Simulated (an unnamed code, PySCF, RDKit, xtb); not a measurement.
# GeSiHOF: a search for the lowest isomer, part 2 of 2

Task: start from the formula GeSiHOF, draw up candidate structures, narrow them down in stages, and characterise the one that lies lowest at 298.15 K.

xtb, the unnamed code and PySCF; isolated molecules. Earlier steps stand in the parts before.

## 12. Density, orbitals and dipole (PBE0/def2-TZVPD)

Contents of input.yaml:

```yaml
crystal:
  periodic: [false, false, false]
  atoms:
    - {symbol: F, position_ang: [2.404308, -0.774400, -0.937353]}
    - {symbol: Ge, position_ang: [-1.484830, 0.019266, -0.698335]}
    - {symbol: O, position_ang: [0.231659, 0.371155, -0.304443]}
    - {symbol: Si, position_ang: [1.861336, 0.597200, -0.220770]}
    - {symbol: H, position_ang: [-1.782903, -0.713841, 0.701691]}
basis:
  gaussian:
    orbitals: def2-TZVPD
hamiltonian:
  xc: {name: PBE0}
output: {forces: true, orbitals: {seedname: orbitals}}
```

On the command line:

```
$ dft run input.yaml --threads 1 --pin off --max-ram 2610MiB --events-out events.jsonl --progress --plain --runs-dir runs
```

The program printed, shortened:

```text
Warning: RAYON_NUM_THREADS=1 ignored (pool sized by the plan → 1); use --threads N
Functional definition: PBE0
  name "PBE0"
[...]
1154 factors; their error is unknown
[...]
mean field -69165.02875952 eV, -2541.7679251722 hartree, gradient 1.2e-5 eV, S^2 0.000000; 0 other end points of the search recorded, 0 dependent functions left out
[...]
reference -69165.02879477 eV, -2541.7679264676 hartree; 32, 32 occupied and 154, 154 virtual orbitals, 1154 factors
Total energy: -69165.02879477 eV, -2541.7679264676 hartree
Atom 0 at     2.404308    -0.774400    -0.937353 Å, force    -0.165341     0.521268     0.271091 eV/Å
Atom 1 at    -1.484830     0.019266    -0.698335 Å, force     0.051877     0.002408     0.010442 eV/Å
Atom 2 at     0.231659     0.371155    -0.304443 Å, force     0.687457     0.129101     0.071100 eV/Å
Atom 3 at     1.861336     0.597200    -0.220770 Å, force    -0.596457    -0.667219    -0.336025 eV/Å
Atom 4 at    -1.782903    -0.713841     0.701691 Å, force     0.022464     0.014442    -0.016608 eV/Å
Dipole moment:    -0.375468     0.123602     0.023291 e Å
```

It took 6.6 s on 1 thread of Intel Xeon Platinum 8488C (Sapphire Rapids), shared host.

## 13. Frequencies after a tight-binding relaxation (GFN2-xTB)

Contents of start.xyz:

```xyz
5
c218
F      2.404308    -0.774400    -0.937353
Ge    -1.484830     0.019266    -0.698335
O      0.231659     0.371155    -0.304443
Si     1.861336     0.597200    -0.220770
H     -1.782903    -0.713841     0.701691
```

On the command line:

```
$ xtb start.xyz --gfn 2 --ohess tight
```

The program printed, shortened:

```text
* xtb version 6.7.1
[...]
          :  # basis functions                  29          :
[...]
          :  # electrons                        22          :
[...]
          :  Hamiltonian                  GFN2-xTB          :
[...]
          :  net charge                          0          :
          :  unpaired electrons                  0          :
[...]
   *** convergence criteria satisfied after 13 iterations ***
[...]
   *** GEOMETRY OPTIMIZATION CONVERGED AFTER 17 ITERATIONS ***
[...]
   *** convergence criteria satisfied after 3 iterations ***
[...]
         ::                     SUMMARY                     ::
         :::::::::::::::::::::::::::::::::::::::::::::::::::::
         :: total energy             -13.084932378917 Eh    ::
         :: gradient norm              0.000185973405 Eh/a0 ::
         :: HOMO-LUMO gap              3.171976192698 eV    ::
         ::.................................................::
         :: SCC energy               -13.114968062850 Eh    ::
         :: -> isotropic ES            0.025172869077 Eh    ::
         :: -> anisotropic ES         -0.002047644014 Eh    ::
         :: -> anisotropic XC         -0.005509284330 Eh    ::
         :: -> dispersion             -0.003635473439 Eh    ::
         :: repulsion energy           0.030035683933 Eh    ::
         :: add. restraining           0.000000000000 Eh    ::
         :: total charge              -0.000000000000 e     ::
         :::::::::::::::::::::::::::::::::::::::::::::::::::::
[...]
        11        2.0000           -0.3747061             -10.1963 (HOMO)
        12                         -0.2581381              -7.0243 (LUMO)
[...]
     #   Z          covCN         q      C6AA      α(0)
     1   9 F        0.704    -0.292    12.239     4.131
     2  32 Ge       1.658     0.378   247.191    32.885
     3   8 O        1.550    -0.426    21.431     6.246
     4  14 Si       1.533     0.523   182.787    28.813
     5   1 H        0.820    -0.184     9.786     4.909
[...]
          | TOTAL ENERGY              -13.084932378917 Eh   |
          | TOTAL ENTHALPY            -13.067370773051 Eh   |
          | TOTAL FREE ENERGY         -13.106060572617 Eh   |
          | GRADIENT NORM               0.000185968353 Eh/α |
[...]
```

## 14. Electronic excitations (TD-PBE0/def2-SVPD)

An in-house driver calls PySCF's response routines at TD-PBE0/def2-SVPD; it has no typed input.

The program printed:

```text
coarse grid: 26784 points
cycle   1  E = -2541.0337708848  dE = -3.881e-01  |g| = 9.340e-01  |ddm| = 2.808e+00
cycle   2  E = -2540.2632429980  dE =  7.705e-01  |g| = 2.104e+00  |ddm| = 2.245e+00
cycle   3  E = -2541.1778651778  dE = -9.146e-01  |g| = 2.918e-01  |ddm| = 1.596e+00
cycle   4  E = -2541.1923918694  dE = -1.453e-02  |g| = 1.219e-01  |ddm| = 3.303e-01
cycle   5  E = -2541.1947822920  dE = -2.390e-03  |g| = 3.197e-02  |ddm| = 1.060e-01
cycle   6  E = -2541.1949278677  dE = -1.456e-04  |g| = 4.742e-03  |ddm| = 2.934e-02
cycle   7  E = -2541.1949326284  dE = -4.761e-06  |g| = 9.974e-04  |ddm| = 8.532e-03
final grid: 53152 points
cycle   8  E = -2541.1948998748  dE = -8.315e-08  |g| = 1.042e-03  |ddm| = 3.396e-03
cycle   9  E = -2541.1948997804  dE =  9.438e-08  |g| = 1.321e-03  |ddm| = 2.667e-03
cycle  10  E = -2541.1949000585  dE = -2.781e-07  |g| = 2.915e-04  |ddm| = 1.276e-03
cycle  11  E = -2541.1949000760  dE = -1.748e-08  |g| = 4.617e-05  |ddm| = 2.754e-04
cycle  12  E = -2541.1949000764  dE = -3.483e-10  |g| = 1.367e-05  |ddm| = 4.719e-05
converged SCF energy = -2541.1949000764

Static polarisability (au): isotropic 67.834, principal 53.620 61.872 88.011

Singlet excitations
state   eV       nm        f      main configurations
  1   2.9699    417.5   0.01489   H->L 0.96
  2   3.9028    317.7   0.01221   H-1->L 0.96
  3   4.6158    268.6   0.06641   H->L+1 0.98
  4   5.3801    230.4   0.11009   H-1->L+1 0.97
  5   5.7165    216.9   0.08311   H->L+2 0.91
  6   6.3777    194.4   0.01007   H-3->L 0.68, H-2->L 0.24
  7   6.4822    191.3   0.10219   H->L+3 0.56, H-2->L 0.17, H-3->L 0.14
  8   6.5242    190.0   0.08334   H->L+3 0.36, H-2->L 0.27, H-1->L+2 0.19

Triplet excitations (Tamm-Dancoff, eV): 1.8964 3.0192 3.7296
```

The roots found:

```tsv
excited state	energy (eV)	strength
1	2.970	0.0149
2	3.903	0.0122
3	4.616	0.0664
4	5.380	0.1101
5	5.716	0.0831
6	6.378	0.0101
7	6.482	0.1022
8	6.524	0.0833
```

## 15. NMR shieldings (GIAO PBE0/pcSseg-1)

An in-house driver calls PySCF's response routines at GIAO PBE0/pcSseg-1; it has no typed input.

The program printed:

```text
coarse grid: 26784 points
cycle   1  E = -2541.2284164866  dE = -4.288e-01  |g| = 1.247e+00  |ddm| = 2.275e+00
cycle   2  E = -2540.3531826567  dE =  8.752e-01  |g| = 2.357e+00  |ddm| = 1.829e+00
cycle   3  E = -2541.3760112154  dE = -1.023e+00  |g| = 5.119e-01  |ddm| = 1.473e+00
cycle   4  E = -2541.4221420941  dE = -4.613e-02  |g| = 1.426e-01  |ddm| = 3.530e-01
cycle   5  E = -2541.4246192353  dE = -2.477e-03  |g| = 5.991e-02  |ddm| = 1.051e-01
cycle   6  E = -2541.4250800497  dE = -4.608e-04  |g| = 1.032e-02  |ddm| = 3.098e-02
cycle   7  E = -2541.4250955786  dE = -1.553e-05  |g| = 2.334e-03  |ddm| = 1.108e-02
cycle   8  E = -2541.4250967904  dE = -1.212e-06  |g| = 2.749e-04  |ddm| = 3.118e-03
final grid: 53152 points
cycle   9  E = -2541.4250877258  dE = -2.136e-08  |g| = 1.993e-04  |ddm| = 5.686e-04
cycle  10  E = -2541.4250877153  dE =  1.044e-08  |g| = 3.154e-04  |ddm| = 3.628e-04
cycle  11  E = -2541.4250877331  dE = -1.774e-08  |g| = 6.406e-05  |ddm| = 2.015e-04
cycle  12  E = -2541.4250877338  dE = -7.549e-10  |g| = 6.645e-06  |ddm| = 5.037e-05
converged SCF energy = -2541.4250877338

GIAO shielding tensors (ppm)
atom      isotropic    diamagn.    paramagn.     s11        s22        s33       span
  0 F      126.554     474.127    -347.574   -116.794    155.424    341.031    457.825
  1 Ge     387.432    2753.510   -2366.079  -1381.543   1113.943   1429.895   2811.438
  2 O     -102.684     403.801    -506.486   -290.142    -59.681     41.771    331.913
  3 Si     308.967     876.554    -567.587     98.775    343.428    484.698    385.923
  4 H       21.643      27.441      -5.798     14.919     17.548     32.462     17.543
```

Isotropic shieldings (absolute, not shifts):

```tsv
atoms	shielding (ppm)
F1	126.6
Ge2	387.4
O3	-102.7
Si4	309.0
H5	21.64
```

## 16. The cation at the same geometry (PBE0/def2-TZVPD)

Contents of input.yaml:

```yaml
crystal:
  periodic: [false, false, false]
  atoms:
    - symbol: F
      position_ang: [2.404308, -0.774400, -0.937353]
    - symbol: Ge
      position_ang: [-1.484830, 0.019266, -0.698335]
    - symbol: O
      position_ang: [0.231659, 0.371155, -0.304443]
    - symbol: Si
      position_ang: [1.861336, 0.597200, -0.220770]
    - symbol: H
      position_ang: [-1.782903, -0.713841, 0.701691]
basis:
  gaussian:
    orbitals: def2-TZVPD
hamiltonian:
  xc: pbe0
total_charge: 1
magnetization:
  spin_polarized: true
  initial_magnetization: 1
```

On the command line:

```
$ dft run input.yaml --threads 1 --pin off --max-ram 2610MiB --events-out events.jsonl --progress --plain --runs-dir runs
```

The program printed:

```text
Warning: RAYON_NUM_THREADS=1 ignored (pool sized by the plan → 1); use --threads N
[... 2 set-up lines as earlier in the session ...]
  parameter a = 0.25
  parameter kappa = 0.804
  parameter beta = 0.06672455060314922
  exchange = (1 - a)*pbe_x(kappa = kappa, mu = beta*pi^2/3) + a*exact_x
  correlation = pbe_c(beta = beta)
1154 factors; their error is unknown
mean field evaluation 1: about -69134.2055 eV, gradient 8.0e1 eV
mean field evaluation 2: about -68920.4683 eV, gradient 2.0e2 eV
mean field evaluation 4: about -69151.0387 eV, gradient 2.5e1 eV
mean field evaluation 8: about -69155.7067 eV, gradient 7.8e-1 eV
mean field evaluation 16: about -69155.9667 eV, gradient 4.2e-3 eV
mean field -69155.96665559 eV, -2541.4348989950 hartree, gradient 6.0e-5 eV, S^2 0.766513; 2 other end points of the search recorded, 0 dependent functions left out
reference -69155.96668956 eV, -2541.4349002435 hartree; 32, 31 occupied and 154, 155 virtual orbitals, 1154 factors
Total energy: -69155.96668956 eV, -2541.4349002435 hartree
```

It took 14 s on 1 thread of Intel Xeon Platinum 8488C (Sapphire Rapids), shared host; peak memory 0.59 GiB.

Difference from the parent: 9.06 eV.

## 17. The anion at the same geometry (PBE0/def2-TZVPD)

Contents of input.yaml:

```yaml
crystal:
  periodic: [false, false, false]
  atoms:
    - {symbol: F, position_ang: [2.404308, -0.774400, -0.937353]}
    - {symbol: Ge, position_ang: [-1.484830, 0.019266, -0.698335]}
    - {symbol: O, position_ang: [0.231659, 0.371155, -0.304443]}
    - {symbol: Si, position_ang: [1.861336, 0.597200, -0.220770]}
    - {symbol: H, position_ang: [-1.782903, -0.713841, 0.701691]}
basis:
  gaussian:
    orbitals: def2-TZVPD
scf:
  lower_state_search: off
total_charge: -1
hamiltonian:
  xc: pbe0
magnetization:
  spin_polarized: true
  initial_magnetization: 1
```

On the command line:

```
$ dft run input.yaml --threads 1 --pin off --max-ram 2610MiB --events-out events.jsonl --progress --plain --runs-dir runs
```

The program printed, shortened:

```text
Warning: RAYON_NUM_THREADS=1 ignored (pool sized by the plan → 1); use --threads N
[... 2 set-up lines as earlier in the session ...]
[...]
1154 factors; their error is unknown
[...]
mean field -69165.99122337 eV, -2541.8032950660 hartree, gradient 4.4e-6 eV, S^2 0.755707; 0 other end points of the search recorded, 0 dependent functions left out
reference -69165.99125819 eV, -2541.8032963458 hartree; 33, 32 occupied and 153, 154 virtual orbitals, 1154 factors
Total energy: -69165.99125819 eV, -2541.8032963458 hartree
Checks for a lower state left out: stability, starts, cluster_reference, orbital_swaps, neighbouring_geometries, increment
```

Run time: 9 s. Hardware: 1 thread of Intel Xeon Platinum 8488C (Sapphire Rapids), shared host; peak memory 0.52 GiB.

Parent less the species with the added electron: 0.96 eV.

## 18. The triplet at the same geometry (PBE0/def2-TZVPD)

input.yaml: that of step 17 with these lines changed.

```diff
@@ -1 +1,4 @@
+basis:
+  gaussian:
+    orbitals: def2-TZVPD
 crystal:
@@ -8,12 +11,6 @@
     - {symbol: H, position_ang: [-1.782903, -0.713841, 0.701691]}
-basis:
-  gaussian:
-    orbitals: def2-TZVPD
-scf:
-  lower_state_search: off
-total_charge: -1
-hamiltonian:
-  xc: pbe0
 magnetization:
   spin_polarized: true
-  initial_magnetization: 1
+  initial_magnetization: 2
+hamiltonian:
+  xc: {name: PBE0}
```

On the command line:

```
$ dft run input.yaml --threads 1 --pin off --max-ram 2610MiB --events-out events.jsonl --progress --plain --runs-dir runs
```

The program printed, shortened:

```text
Warning: RAYON_NUM_THREADS=1 ignored (pool sized by the plan → 1); use --threads N
[... 7 set-up lines as earlier in the session ...]
1154 factors; their error is unknown
mean field evaluation 1: about -69155.5407 eV, gradient 4.8e1 eV
mean field evaluation 2: about -69109.9688 eV, gradient 1.1e2 eV
mean field evaluation 4: about -69162.4852 eV, gradient 1.1e1 eV
mean field evaluation 8: about -69162.8230 eV, gradient 1.1e-1 eV
mean field evaluation 16: about -69163.0758 eV, gradient 1.9e-3 eV
mean field -69163.07580857 eV, -2541.6961555484 hartree, gradient 4.1e-5 eV, S^2 2.006295; 2 other end points of the search recorded, 0 dependent functions left out
reference -69163.07584562 eV, -2541.6961569099 hartree; 33, 31 occupied and 153, 155 virtual orbitals, 1154 factors
Total energy: -69163.07584562 eV, -2541.6961569099 hartree
```

Wall time 12 s (1 thread of Intel Xeon Platinum 8488C (Sapphire Rapids), shared host); peak memory 0.6 GiB.

It lies 1.95 eV above the singlet.

## 19. Stability of the closed-shell solution (PBE0/def2-SVP)

Contents of job.py:

```python
# FGeHOSi
from pyscf import gto, dft

mol = gto.M(
    atom=[
    ('F', (2.404308, -0.774400, -0.937353)),
    ('Ge', (-1.484830, 0.019266, -0.698335)),
    ('O', (0.231659, 0.371155, -0.304443)),
    ('Si', (1.861336, 0.597200, -0.220770)),
    ('H', (-1.782903, -0.713841, 0.701691)),
],
    charge=0,
    basis='def2-svp',
    max_memory=1860,
    spin=0,
    verbose=3,
)

mf = dft.RKS(mol, xc='pbe0')
mf = mf.density_fit(auxbasis='def2-universal-jkfit')
mf.grids.level = 3
mf.max_cycle = 100
mf.kernel()
if not mf.converged:
    mf = mf.newton().run(mf.mo_coeff, mf.mo_occ)

energy = mf.e_tot
print('E(%s) = %.9f' % ('PBE0', energy))
mo_i, mo_e, stable_i, stable_e = mf.stability(internal=True, external=True, return_status=True)
print('stable: internal', stable_i, 'external', stable_e)
```

On the command line:

```
$ OMP_NUM_THREADS=1 python job.py
```

The program printed:

```text
converged SCF energy = -2541.17554932549
E(PBE0) = -2541.175549325
<class 'pyscf.df.df_jk.DFRKS'> wavefunction is stable in the internal stability analysis
<class 'pyscf.df.df_jk.DFRKS'> wavefunction is stable in the real -> complex stability analysis
<class 'pyscf.df.df_jk.DFRKS'> wavefunction is stable in the RHF/RKS -> UHF/UKS stability analysis
stable: internal True external True
```

## 20. Summary of results

This closing draws on all 2 parts.

| quantity | value |
| --- | --- |
| lowest structure found | [F][Si][O][GeH] ‡, singlet, C1 |
| next finalist | F[Si@@H]1[O][Ge]1, singlet, 1.8 kcal/mol higher in G |
| share at equilibrium, among the finalists | 95.1 % |
| funnel | 40 starts, 26 minima at GFN2-xTB, 11 screening runs, 4 relaxed, 3 ranked |
| harmonic wavenumbers, lowest and highest (PBE0-D3(BJ)/def2-SVP) | 39 and 1883 cm⁻¹ |
| rotational constants, same geometry | 0.5111, 0.04507, 0.04196 cm⁻¹ |
| dipole moment (PBE0/def2-TZVPD) | 1.90 D |
| HOMO energy (PBE0/def2-TZVPD) | -7.06 eV |
| LUMO energy (PBE0/def2-TZVPD) | -2.76 eV |
| HOMO–LUMO gap (PBE0/def2-TZVPD) | 4.30 eV |
| lowest excitation (TD-PBE0/def2-SVPD) | 2.97 eV (f = 0.015) |
| strongest of the states computed, same level | 5.38 eV (f = 0.110) |
| lowest triplet excitation, same level, Tamm-Dancoff | 1.90 eV |
| vertical ionisation energy | 9.06 eV |
| vertical electron affinity | 0.96 eV |
| vertical triplet less singlet | +1.95 eV |

The search ends on `[F][Si][O][GeH]` ‡. Its margin of 1.8 kcal/mol is inside the likely error of CCSD(T)/def2-TZVP with harmonic terms (about 2 kcal/mol), so the order of the first two is not settled. The thermal terms turn the order: in electronic energy alone `F[Si@@H]1[O][Ge]1` is lowest. With modes this soft, harmonic terms can't settle so small a difference. HF/STO-3G and HF/def2-TZVP already put its bonding pattern lowest among the structures in one piece; GFN2-xTB favours the singlet [F][Ge][O][SiH] ‡; r2SCAN-D4/def2-SVP, PBE0-D3(BJ)/def2-SVP and MP2/def2-TZVP favour the singlet F[Si@@H]1[O][Ge]1. The search is not exhaustive (a finite list of starts, one conformer a finalist), so a lower isomer can't be ruled out.

‡ marks the bonded skeleton alone, with all bonds drawn single: no Lewis structure was assigned that passes a check against the bond lengths.
